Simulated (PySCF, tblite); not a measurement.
# C3H14AlNOSi: geometry, infrared bands and NMR shifts

Aim: predict the infrared bands and NMR shifts of C3H14AlNOSi (`C[N+](C)(C)[AlH2-][O][SiH3]`).

Programs: tblite 0.8.0 and PySCF 2.14.0, with density-fitted response routines of our own. Each step states its level of theory. These are calculated values for one molecule in the gas phase, unless marked as measured. Atoms are numbered from 0 throughout.

### 1 Starting geometry

21 atoms, charge 0, multiplicity 1; geometry from: force field or distance geometry start.

Bonds of the start (Å): C0–N1 1.46, N1–C2 1.49, N1–C3 1.47, N1–Al4 1.94, Al4–O5 1.84, O5–Si6 1.72, C0–H7 1.11, C0–H8 1.11, C0–H9 1.13, C2–H10 1.10, C2–H11 1.11, C2–H12 1.13, C3–H13 1.11, C3–H14 1.11, C3–H15 1.12, Al4–H16 1.60, Al4–H17 1.60, Si6–H18 1.47, Si6–H19 1.48, Si6–H20 1.46.

### 2 Geometry optimisation with GFN2-xTB

The job: settings as JSON, then the geometry in Å.

```
{"job": {"kind": "relax", "xc": "GFN2-xTB", "basis": "xTB"}, "charge": 0, "multiplicity": 1}
C     -1.423900     1.330000    -0.597900
N     -0.925500     0.014800    -0.195300
C     -0.669600     0.002000     1.274500
C     -1.913300    -1.022500    -0.532500
Al     0.743700    -0.362200    -1.118500
O      1.990300     0.924500    -0.704800
Si     3.140600     0.183200     0.339000
H     -1.619500     1.368100    -1.688600
H     -0.697600     2.134100    -0.352000
H     -2.391300     1.569300    -0.071700
H      0.050400     0.791600     1.555600
H     -0.281400    -0.980400     1.607900
H     -1.625700     0.200200     1.842400
H     -2.109800    -1.050000    -1.621400
H     -1.555300    -2.030300    -0.219700
H     -2.881600    -0.842900     0.008500
H      1.241700    -1.834400    -0.755500
H      0.470400    -0.319200    -2.698000
H      4.140300     1.181300     0.752300
H      2.482900    -0.330500     1.559500
H      3.825100    -0.909800    -0.353100
```

The run is started by

```sh
OMP_NUM_THREADS=1 python probes_run.py task.json out
```

This one command runs all jobs of the session in turn.

**Question.** This job is followed by: GFN2-xTB harmonic vibrations, gas phase; GIAO PBE0/pcSseg-1 NMR shielding, non-relativistic, gas phase. Predict these results of the whole session: strongest single infrared mode (GFN2-xTB); zero-point energy (GFN2-xTB); ¹³C shifts against TMS (PBE0/pcSseg-1, means over atoms taken as alike); ¹H shifts against TMS (PBE0/pcSseg-1, means over atoms taken as alike); ¹⁵N shifts against NH3 (PBE0/pcSseg-1); ²⁷Al shifts against AlH4- (PBE0/pcSseg-1); ¹⁷O shifts against H2O (PBE0/pcSseg-1); ²⁹Si shifts against TMS (PBE0/pcSseg-1); surface potential, least and greatest.

**Answer**, as computed:

```
                                                               quantity                 value
                              strongest single infrared mode (GFN2-xTB)  688 cm⁻¹, 678 km/mol
                                           zero-point energy (GFN2-xTB)        101.0 kcal/mol
¹³C shifts against TMS (PBE0/pcSseg-1, means over atoms taken as alike)              46.1 ppm
 ¹H shifts against TMS (PBE0/pcSseg-1, means over atoms taken as alike)  5.30, 3.79, 2.55 ppm
                                 ¹⁵N shifts against NH3 (PBE0/pcSseg-1)              41.0 ppm
                              ²⁷Al shifts against AlH4- (PBE0/pcSseg-1)              55.1 ppm
                                 ¹⁷O shifts against H2O (PBE0/pcSseg-1)              23.1 ppm
                                ²⁹Si shifts against TMS (PBE0/pcSseg-1)             -48.6 ppm
                                  surface potential, least and greatest    -1.20 V and 1.30 V
```

What this shows: Relaxing lowered the energy by 1.257 eV in 154 steps; the close pair that moved most is Al4–O5, from 1.839 to 1.693 Å. No mode is imaginary among the 57: a minimum at this level. The strongest single mode, at 688 cm⁻¹, moves mainly H17 and H16. Unscaled tight-binding wavenumbers are off by several per cent, some by more. Its intensities can rank the bands wrongly. At PBE0/pcSseg-1: The widest tensor belongs to Si6: span 121 ppm, with a paramagnetic part of -482 ppm.

Wall times with 21 atoms in the input: PBE0/pcSseg-1 NMR shielding in PySCF, 85 s, on one thread of Arm Neoverse N1. The hosts were shared with other jobs, which can slow a run.
